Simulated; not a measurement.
# BBr2Cl (dibromo(chloro)borane): SVWN5/6-31G(d) (spherical functions)

What is the electronic atomisation energy of BBr2Cl (dibromo(chloro)borane) at SVWN5/6-31G* (spherical functions)? 

Program for the calculation: unnamed code.

51 further runs of the same task are left out: 2 that didn't finish, 49 set aside as unsound or not needed.

### Step 1. Starting point

The species is BBr2Cl (4 atoms), meant as a singlet with charge 0. SMILES: `ClB(Br)Br`. The coordinates come from a PBE0-D4/def2-TZVP relaxation.

Bond lengths: Cl1–B2 1.732 Å, B2–Br3 1.899 Å, B2–Br4 1.899 Å. Angles: Cl1–B2–Br3 120.0°, Cl1–B2–Br4 120.0°, Br3–B2–Br4 119.9°.

### Step 2. The energy at SVWN5/6-31G(d) (spherical functions)

Input file molecule.yaml:

```yaml
crystal:
  periodic: [false, false, false]
  atoms:
    - {symbol: Cl, position_ang: [-0.203300, -1.644940, 0.633550]}
    - {symbol: B, position_ang: [-0.004820, -0.039040, 0.015030]}
    - {symbol: Br, position_ang: [1.283490, 1.123730, 0.785650]}
    - {symbol: Br, position_ang: [-1.075360, 0.560270, -1.434250]}
basis:
  gaussian: {orbitals: 6-31G_st_-spherical.json}
accuracy: high
hamiltonian: {xc: {name: SVWN5}}
output: {orbitals: {seedname: orbitals}}
```

The basis set 6-31G* is read from a file made from the Basis Set Exchange's data (not shown).

On the command line:

```bash
$ dft run molecule.yaml --threads 1 --pin off --max-ram 3480MiB --events-out events.jsonl --progress --plain --runs-dir runs
```

What it wrote:

```text
Warning: RAYON_NUM_THREADS=1 ignored (pool sized by the plan → 1); use --threads N
Functional definition: SVWN5
  name "SVWN5"
  exchange = slater_x
  correlation = vwn5_c
1835 factors; integrals over basis functions are off by at most 4.1e-9 eV
mean field evaluation 1: about -153036.1023 eV, gradient 1.4e1 eV
mean field evaluation 2: about -153035.9533 eV, gradient 1.4e1 eV
mean field evaluation 4: about -153036.4964 eV, gradient 8.8e-1 eV
mean field evaluation 8: about -153036.4957 eV, gradient 1.8e-2 eV
mean field evaluation 16: about -153036.4957 eV, gradient 7.2e-7 eV
mean field -153036.49567929 eV, -5623.9874843513 hartree, gradient 2.6e-8 eV, S^2 0.000000; 0 other end points of the search recorded, 0 dependent functions left out
reference -153036.49568179 eV, -5623.9874844433 hartree; 46, 46 occupied and 50, 50 virtual orbitals, 1835 factors
Total energy: -153036.49568179 eV, -5623.9874844433 hartree
```

It took 5.7 s on 1 thread of Arm Neoverse V1, shared host; peak memory 0.21 GiB.

### Step 3. The B atom at the same level

Input file input.yaml:

```yaml
crystal:
  periodic: [false, false, false]
  atoms:
    - {symbol: B, position_ang: [0.000000, 0.000000, 0.000000]}
basis:
  gaussian: {orbitals: 6-31G_st_-spherical.json}
hamiltonian: {xc: {name: SVWN5}}
accuracy: high
magnetization: {spin_polarized: true, initial_magnetization: 1}
total_charge: 0
```

The basis set 6-31G* is read from a file made from the Basis Set Exchange's data (not shown).

Run the same way, it converges to -24.34192 Eh (log not shown).

### Step 4. The Br atom at the same level

Input file in.yaml:

```yaml
basis:
  gaussian: {orbitals: 6-31G_st_-spherical.json}
crystal:
  periodic: [false, false, false]
  atoms:
    - {symbol: Br, position_ang: [0.000000, 0.000000, 0.000000]}
magnetization: {spin_polarized: true, initial_magnetization: 1}
hamiltonian: {xc: {name: SVWN5}}
accuracy: high
```

The basis set 6-31G* is read from a file made from the Basis Set Exchange's data (not shown).

Run the same way, it converges to -2570.23777 Eh (log not shown).

### Step 5. The Cl atom at the same level

Input file run.yaml:

```yaml
crystal:
  periodic: [false, false, false]
  atoms:
    - {symbol: Cl, position_ang: [0.000000, 0.000000, 0.000000]}
basis:
  gaussian:
    orbitals: 6-31G_st_-spherical.json
magnetization:
  spin_polarized: true
  initial_magnetization: 1
hamiltonian:
  xc: {name: SVWN5}
accuracy: high
```

The basis set 6-31G* is read from a file made from the Basis Set Exchange's data (not shown).

Run the same way, it converges to -458.61190 Eh (log not shown).

### Step 6. Results

At SVWN5/6-31G* (spherical functions):

| quantity | value |
| --- | --- |
| molecule: total energy | -5623.98748 Eh |
| molecule: HOMO energy | -7.22 eV |
| molecule: LUMO energy | -2.98 eV |
| molecule: HOMO–LUMO gap | 4.24 eV |
| B atom: total energy | -24.34192 Eh |
| B atom: ⟨S²⟩ | 0.751 |
| Br atom: total energy | -2570.23777 Eh |
| Br atom: ⟨S²⟩ | 0.751 |
| Cl atom: total energy | -458.61190 Eh |
| Cl atom: ⟨S²⟩ | 0.751 |
| electronic atomisation energy | 15.187 eV |

What this shows: Taking the molecule apart into free atoms costs 15.19 eV (350 kcal/mol), before zero-point energy and without spin-orbit coupling.
